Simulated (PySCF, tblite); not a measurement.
# C5H11B3S: geometry, infrared bands and NMR shifts

Wanted: the infrared bands and NMR shifts of C5H11B3S (`C=CCB1CB(C)BS1`), by calculation.

Computed with tblite 0.8.0 and PySCF 2.14.0, with density-fitted response routines of our own, on a single molecule in the gas phase. Atoms are numbered from 0 throughout.

## 1. The starting structure

20 atoms, charge 0, multiplicity 1; geometry from: force field or distance geometry start.

Bonds of the start (Å): C0–C1 1.33, C1–C2 1.51, C2–B3 1.58, B3–C4 1.59, C4–B5 1.58, B5–C6 1.60, B5–B7 1.65, B7–S8 1.89, S8–B3 1.90, C0–H9 1.07, C0–H10 1.09, C1–H11 1.09, C2–H12 1.10, C2–H13 1.11, C4–H14 1.10, C4–H15 1.11, C6–H16 1.11, C6–H17 1.11, C6–H18 1.12, B7–H19 1.18.

## 2. Optimising the geometry with GFN2-xTB

Job settings and geometry (Å):

```
{"job": {"kind": "relax", "xc": "GFN2-xTB", "basis": "xTB"}, "charge": 0, "multiplicity": 1}
C     -1.512600     1.360900    -0.845800
C     -2.104200     0.276000    -0.345900
C     -1.704400    -1.114900    -0.777000
B     -0.395900    -1.604300    -0.038700
C      1.034600    -1.143700    -0.543400
B      1.595000    -0.223300     0.611900
C      2.221700     1.206000     0.282100
B      0.717200    -0.433800     1.996600
S     -0.454700    -1.902400     1.834900
H     -0.754600     1.285200    -1.600700
H     -1.823600     2.345700    -0.500600
H     -2.874200     0.381600     0.421900
H     -1.569200    -1.139800    -1.870900
H     -2.533000    -1.812500    -0.531800
H      1.687300    -2.019200    -0.679200
H      0.958700    -0.579000    -1.492800
H      1.418800     1.895000    -0.044500
H      2.974900     1.095800    -0.520600
H      2.709400     1.622100     1.197000
H      0.403800     0.515100     2.623900
```

Run with:

```bash
OMP_NUM_THREADS=1 python probes_run.py task.json out
```

One launch serves the whole session: the jobs run in the order shown.

Standard output:

```text
step      E/eV     max force
  0    -631.04224    1.728
  1    -631.19543    1.194
  2    -631.32975    0.951
  3    -631.38813    0.770
  4    -631.44714    0.696
  5    -631.48725    0.667
  6    -631.53110    0.551
  7    -631.57240    0.575
  8    -631.60210    0.497
  9    -631.62611    0.312
 10    -631.64539    0.339
 11    -631.66717    0.373
 12    -631.68965    0.391
 13    -631.70831    0.340
 14    -631.72540    0.325
 15    -631.74747    0.383
 16    -631.77629    0.427
 17    -631.80243    0.342
 18    -631.81924    0.258
 19    -631.82988    0.245
 20    -631.83718    0.248
 21    -631.84253    0.229
 22    -631.84821    0.169
 23    -631.85278    0.164
 24    -631.85631    0.154
 25    -631.85973    0.142
 26    -631.86266    0.121
 27    -631.86516    0.133
 28    -631.86775    0.127
 29    -631.87091    0.131
 30    -631.87498    0.226
 31    -631.88018    0.331
 32    -631.88653    0.354
 33    -631.89368    0.260
 34    -631.90082    0.190
 35    -631.90707    0.187
 36    -631.91260    0.286
 37    -631.91799    0.278
 38    -631.92282    0.185
 39    -631.92633    0.144
 40    -631.92887    0.132
 41    -631.93175    0.182
 42    -631.93614    0.170
 43    -631.94035    0.167
 44    -631.94479    0.145
 45    -631.94852    0.129
 46    -631.95155    0.130
 47    -631.95441    0.117
 48    -631.95748    0.117
 49    -631.96040    0.125
 50    -631.96281    0.123
 51    -631.96493    0.136
 52    -631.96704    0.140
 53    -631.96995    0.107
 54    -631.97185    0.095
 55    -631.97402    0.093
 56    -631.97575    0.095
 57    -631.97752    0.096
 58    -631.97921    0.103
 59    -631.98093    0.095
 60    -631.98253    0.077
 61    -631.98368    0.074
 62    -631.98439    0.067
 63    -631.98489    0.050
 64    -631.98527    0.044
 65    -631.98558    0.037
 66    -631.98585    0.038
 67    -631.98610    0.040
 68    -631.98638    0.037
 69    -631.98671    0.040
 70    -631.98703    0.040
 71    -631.98732    0.043
 72    -631.98759    0.036
 73    -631.98789    0.045
 74    -631.98821    0.044
 75    -631.98851    0.038
 76    -631.98878    0.042
 77    -631.98904    0.038
 78    -631.98936    0.035
 79    -631.98973    0.046
 80    -631.99011    0.049
 81    -631.99050    0.054
 82    -631.99096    0.053
 83    -631.99154    0.055
 84    -631.99220    0.058
 85    -631.99281    0.055
 86    -631.99333    0.046
 87    -631.99385    0.055
 88    -631.99448    0.075
 89    -631.99529    0.098
 90    -631.99626    0.111
 91    -631.99719    0.091
 92    -631.99780    0.156
 93    -631.99869    0.101
 94    -631.99925    0.041
 95    -631.99974    0.041
 96    -632.00013    0.044
 97    -632.00048    0.036
 98    -632.00074    0.029
 99    -632.00090    0.026
100    -632.00106    0.024
101    -632.00118    0.022
102    -632.00126    0.033
103    -632.00131    0.019
104    -632.00136    0.018
105    -632.00141    0.021
106    -632.00147    0.023
107    -632.00152    0.018
108    -632.00156    0.016
109    -632.00160    0.018
110    -632.00164    0.016
111    -632.00168    0.014
112    -632.00170    0.007
```

Along the way: (not every step is listed)

```
step  energy from step 0 (eV)  largest force (eV/Å)
   0                   0.0000                1.7277
   1                  -0.1532                1.1944
   2                  -0.2875                0.9509
   3                  -0.3459                0.7704
   4                  -0.4049                0.6961
   5                  -0.4450                0.6674
   6                  -0.4889                0.5514
   7                  -0.5302                0.5750
   8                  -0.5599                0.4969
  17                  -0.7602                0.3419
  26                  -0.8204                0.1212
  35                  -0.8648                0.1873
  44                  -0.9026                0.1446
  53                  -0.9277                0.1072
  62                  -0.9421                0.0665
  71                  -0.9451                0.0434
  80                  -0.9479                0.0495
  89                  -0.9530                0.0980
  98                  -0.9585                0.0291
 107                  -0.9593                0.0184
 108                  -0.9593                0.0164
 109                  -0.9594                0.0177
 110                  -0.9594                0.0158
 111                  -0.9594                0.0139
 112                  -0.9595                0.0073
```

Distances of close pairs at the start and the end, largest changes first:

| bond | before (Å) | after (Å) | change (Å) |
| --- | --- | --- | --- |
| B7–S8 | 1.886 | 1.793 | -0.093 |
| B3–S8 | 1.898 | 1.826 | -0.073 |
| C6–H18 | 1.117 | 1.088 | -0.029 |
| C4–H15 | 1.107 | 1.089 | -0.018 |
| C2–H13 | 1.111 | 1.093 | -0.018 |
| C6–H17 | 1.106 | 1.089 | -0.018 |
| C4–B5 | 1.580 | 1.597 | +0.017 |
| B5–C6 | 1.595 | 1.579 | -0.016 |

The end geometry stands in the next job.

## 3. Harmonic vibrations with GFN2-xTB

Job settings and geometry (Å):

```
{"job": {"kind": "ir", "xc": "GFN2-xTB", "basis": "xTB"}, "charge": 0, "multiplicity": 1}
C     -1.942293     1.479486    -1.325347
C     -2.120175     0.435826    -0.536505
C     -1.634457    -0.953172    -0.840775
B     -0.379318    -1.232168     0.085237
C      1.124334    -1.220248    -0.371462
B      1.641448    -0.230996     0.770987
C      2.106247     1.215243     0.338733
B      1.089296    -0.747986     2.233661
S     -0.567109    -1.346298     1.897511
H     -1.447718     1.392643    -2.279161
H     -2.293070     2.461952    -1.058099
H     -2.611217     0.549995     0.421202
H     -1.400522    -1.030506    -1.903500
H     -2.444039    -1.652192    -0.617627
H      1.559750    -2.212275    -0.239949
H      1.300459    -0.920694    -1.403360
H      1.219550     1.804379     0.097323
H      2.720917     1.211802    -0.559839
H      2.642740     1.757030     1.114404
H      1.430028    -0.751143     3.352933
```

Standard output:

```text
mode    cm-1     km/mol
  1      18.1      0.65
  2      41.0      0.26
  3      66.2      1.14
  4      70.3      0.60
  5      95.5      0.67
  6     156.5      0.61
  7     250.8      0.04
  8     265.9      1.70
  9     310.2      0.67
 10     359.8      0.78
 11     414.9      4.12
 12     419.4      1.59
 13     463.6     14.23
 14     561.2      3.59
 15     634.8     38.89
 16     650.4     36.60
 17     693.3     16.65
 18     735.7      4.98
 19     768.9      9.77
 20     806.4      1.30
 21     812.0     58.89
 22     854.4     14.71
 23     884.7     47.48
 24     902.5     95.32
 25     927.0     17.25
 26     960.3      5.45
 27     985.1    110.43
 28    1023.1      5.00
 29    1039.5     30.19
 30    1067.3     62.12
 31    1092.7     52.96
 32    1122.2     62.46
 33    1157.2     63.35
 34    1176.0     84.67
 35    1230.6     20.64
 36    1293.2      6.40
 37    1381.6     19.14
 38    1412.6      7.43
 39    1461.8      3.07
 40    1467.3      2.84
 41    1482.8      1.75
 42    1497.8      2.76
 43    1709.2     24.04
 44    2652.6    136.99
 45    2962.8     16.30
 46    2965.1     21.55
 47    2986.0     23.62
 48    2989.4     22.74
 49    3006.8     28.08
 50    3016.5     44.20
 51    3031.4     31.26
 52    3056.7     34.42
 53    3096.9     21.73
 54    3121.9     50.72
```

The strongest bands and the atoms that carry them (share of the mass-weighted mode):

```csv
cm⁻¹,km/mol,atoms
812,58.9,"H16 15 %, B5 12 %, C4 11 %, H14 10 %"
902,95.3,"H14 52 %, H15 10 %"
985,110.4,"H19 31 %, B7 17 %, B3 12 %, C2 12 %"
1067,62.1,"B5 35 %, B3 16 %"
1122,62.5,"B3 38 %, B5 24 %"
1157,63.4,"H13 34 %, C2 19 %, C1 17 %"
1176,84.7,"H15 39 %, B5 17 %, C4 14 %, B3 13 %"
2653,137.0,H19 92 %
```

## 4. Shielding tensors: PBE0/pcSseg-1

Settings changed since step 3:

```diff
@@ -1,2 +1,2 @@
-{"job": {"kind": "ir", "xc": "GFN2-xTB", "basis": "xTB"}, "charge": 0, "multiplicity": 1}
+{"job": {"kind": "nmr", "xc": "PBE0", "basis": "pcSseg-1"}, "charge": 0, "multiplicity": 1}
 C     -1.942293     1.479486    -1.325347
```

Level: GIAO PBE0/pcSseg-1 NMR shielding, non-relativistic, gas phase.

Standard output:

```text
coarse grid: 17136 points
cycle   1  E = -669.2488089271  dE =  1.037e+00  |g| = 5.242e-01  |ddm| = 4.082e+00
cycle   2  E = -669.2402702949  dE =  8.539e-03  |g| = 5.625e-01  |ddm| = 9.812e-01
cycle   3  E = -669.3238180976  dE = -8.355e-02  |g| = 6.139e-02  |ddm| = 5.595e-01
cycle   4  E = -669.3247511110  dE = -9.330e-04  |g| = 3.033e-02  |ddm| = 1.287e-01
cycle   5  E = -669.3249967652  dE = -2.457e-04  |g| = 7.641e-03  |ddm| = 4.172e-02
cycle   6  E = -669.3250110811  dE = -1.432e-05  |g| = 2.985e-03  |ddm| = 1.068e-02
cycle   7  E = -669.3250132921  dE = -2.211e-06  |g| = 7.853e-04  |ddm| = 3.225e-03
final grid: 160504 points
cycle   8  E = -669.3749097332  dE = -5.242e-05  |g| = 1.053e-02  |ddm| = 4.178e-02
cycle   9  E = -669.3748911429  dE =  1.859e-05  |g| = 1.324e-02  |ddm| = 2.319e-02
cycle  10  E = -669.3749389393  dE = -4.780e-05  |g| = 1.142e-03  |ddm| = 1.529e-02
cycle  11  E = -669.3749393427  dE = -4.035e-07  |g| = 2.340e-04  |ddm| = 1.830e-03
cycle  12  E = -669.3749393557  dE = -1.297e-08  |g| = 7.710e-05  |ddm| = 3.175e-04
cycle  13  E = -669.3749393571  dE = -1.421e-09  |g| = 3.849e-05  |ddm| = 1.252e-04
cycle  14  E = -669.3749393575  dE = -3.931e-10  |g| = 9.226e-06  |ddm| = 4.540e-05
converged SCF energy = -669.3749393575

GIAO shielding tensors (ppm)
atom      isotropic    diamagn.    paramagn.     s11        s22        s33       span
  0 C       65.564     255.217    -189.653    -46.218     85.385    157.525    203.743
  1 C       44.084     259.457    -215.373    -74.395     49.249    157.399    231.794
  2 C      147.573     251.519    -103.947    123.623    152.865    166.229     42.606
  3 B       28.023     192.966    -164.943    -23.425     -0.992    108.487    131.912
  4 C      128.375     257.140    -128.764     88.170    141.843    155.114     66.944
  5 B       14.685     193.030    -178.345    -38.090    -32.484    114.628    152.718
  6 C      175.181     252.856     -77.675    157.143    177.574    190.824     33.681
  7 B       13.407     198.765    -185.358    -69.669    -21.984    131.874    201.543
  8 S      246.766    1060.529    -813.763   -106.223     85.455    761.066    867.290
  9 H       26.396      32.583      -6.187     22.686     26.373     30.128      7.442
 10 H       26.638      30.146      -3.507     23.363     25.850     30.701      7.338
 11 H       25.643      32.854      -7.210     23.000     25.016     28.914      5.914
 12 H       28.872      32.611      -3.740     27.006     28.019     31.590      4.584
 13 H       29.009      29.913      -0.905     25.876     27.196     33.953      8.077
 14 H       28.870      30.728      -1.857     25.452     27.083     34.076      8.624
 15 H       29.027      34.863      -5.836     27.371     28.590     31.119      3.748
 16 H       31.043      33.392      -2.349     26.364     30.316     36.450     10.086
 17 H       30.551      31.117      -0.566     26.259     30.297     35.097      8.838
 18 H       30.429      29.824       0.605     25.994     28.291     37.003     11.009
 19 H       22.844      30.694      -7.850     16.353     25.356     26.823     10.470
```

Run time: 83 s. Hardware: 1 thread of Arm Neoverse N1, shared host; peak memory 1 GiB.

Shifts follow as δ = σ(reference) − σ, with reference shieldings (ppm) from runs at the same level and on the same kind of geometry: 1H TMS 31.72, 13C TMS 186.9, 11B BF3·OEt2 100.1, 33S CS2 504. The references are single molecules in the gas phase. Atoms listed in one row are averaged.

| atoms | environment | σ (ppm) | δ (ppm) | δ scaled to CDCl3 |
| --- | --- | --- | --- | --- |
| C1 | alkene CH | 44.1 | 142.8 | 137.5 |
| C0 | terminal =CH2 carbon | 65.6 | 121.4 | 116.5 |
| C4 | sp3 CH2 bonded to 2 B | 128.4 | 58.5 | 55.2 |
| C2 | allylic sp3 CH2 bonded to B | 147.6 | 39.4 | 36.5 |
| C6 | methyl carbon bonded to B | 175.2 | 11.7 | 9.5 |
| H19 | hydrogen on a boron bonded to B, S, in a 5-membered ring | 22.84 | 8.87 | – |
| H11 | hydrogen on an alkene CH | 25.64 | 6.07 | 5.83 |
| H9 | hydrogen on a terminal =CH2 carbon | 26.40 | 5.32 | 5.12 |
| H10 | hydrogen on a terminal =CH2 carbon | 26.64 | 5.08 | 4.89 |
| H12, H13 | hydrogen on an allylic sp3 CH2 bonded to B | 28.94 | 2.78 | 2.72 |
| H14, H15 | hydrogen on an sp3 CH2 bonded to 2 B | 28.95 | 2.77 | 2.72 |
| H16, H17, H18 | hydrogen on a methyl carbon bonded to B | 30.67 | 1.04 | 1.09 |
| B7 | boron bonded to B, S, H, in a 5-membered ring | 13.4 | 86.7 | – |
| B5 | boron bonded to 2 C, B, in a 5-membered ring | 14.7 | 85.4 | – |
| B3 | boron bonded to 2 C, S, in a 5-membered ring | 28.0 | 72.0 | – |
| S8 | sulfur bonded to 2 B, in a 5-membered ring | 247 | 257 | – |

The scaled column applies a straight-line fit of computed shieldings to shifts measured in CDCl3, with any fitted terms for Cl, Br or S neighbours (root-mean-square error 0.16 ppm for H, 1.9 ppm for C).

Charges from the same density, by scheme (e):

| atoms | Mulliken | IAO | Hirshfeld | ESP fit |
| --- | --- | --- | --- | --- |
| C0 | -0.15 | -0.33 | -0.11 | -0.58 |
| C1 | -0.29 | -0.11 | -0.03 | 0.10 |
| C2 | -0.34 | -0.41 | -0.14 | -0.49 |
| B3 | 0.42 | 0.19 | 0.17 | 0.43 |
| C4 | -0.55 | -0.52 | -0.21 | -0.55 |
| B5 | 0.18 | 0.19 | 0.12 | 0.35 |
| C6 | -0.49 | -0.56 | -0.19 | -0.57 |
| B7 | 0.08 | -0.14 | 0.04 | 0.07 |
| S8 | -0.24 | 0.10 | -0.03 | -0.24 |

Mayer bond orders: C0–C1 1.97, C1–C2 1.03, C2–B3 0.98, B3–C4 1.02, C4–B5 0.97, B5–C6 1.07, B5–B7 1.01, B7–S8 1.17, S8–B3 1.09.

Ring of atoms B3, C4, B5, B7, S8: NICS(0) 0.6, NICS(1) -5.0, NICS(1)zz -4.7 ppm (means of both faces; NICS(1) differs between them: -8.7 and -1.2).

The two faces differ (NICS(1)zz -9.8 and 0.4 ppm).

## 5. Outcome

```
                                                              quantity                                         value
                             strongest single infrared mode (GFN2-xTB)                         2653 cm⁻¹, 137 km/mol
                                          zero-point energy (GFN2-xTB)                                 96.7 kcal/mol
                                13C shifts against TMS (PBE0/pcSseg-1)            142.8, 121.4, 58.5, 39.4, 11.7 ppm
1H shifts against TMS (PBE0/pcSseg-1, means over atoms taken as alike)  8.87, 6.07, 5.32, 5.08, 2.78, 2.77, 1.04 ppm
                           11B shifts against BF3·OEt2 (PBE0/pcSseg-1)                          86.7, 85.4, 72.0 ppm
                                33S shifts against CS2 (PBE0/pcSseg-1)                                       257 ppm
```

**Reading.** The optimisation took 112 steps and gained 0.959 eV; among the close pairs (by a distance rule), B7–S8 changed most, from 1.886 to 1.793 Å. All 54 modes are real, so the xTB geometry is a minimum. The strongest single mode, at 2653 cm⁻¹, moves mainly H19. GFN2-xTB is a fitted tight-binding method: band positions and strengths are rough. Its intensities can rank the bands wrongly. C1 (alkene CH) lies farthest downfield among carbon, at 142.8 ppm; the olefinic region. At PBE0/pcSseg-1: The widest tensor belongs to S8: span 867 ppm, with a paramagnetic part of -814 ppm.
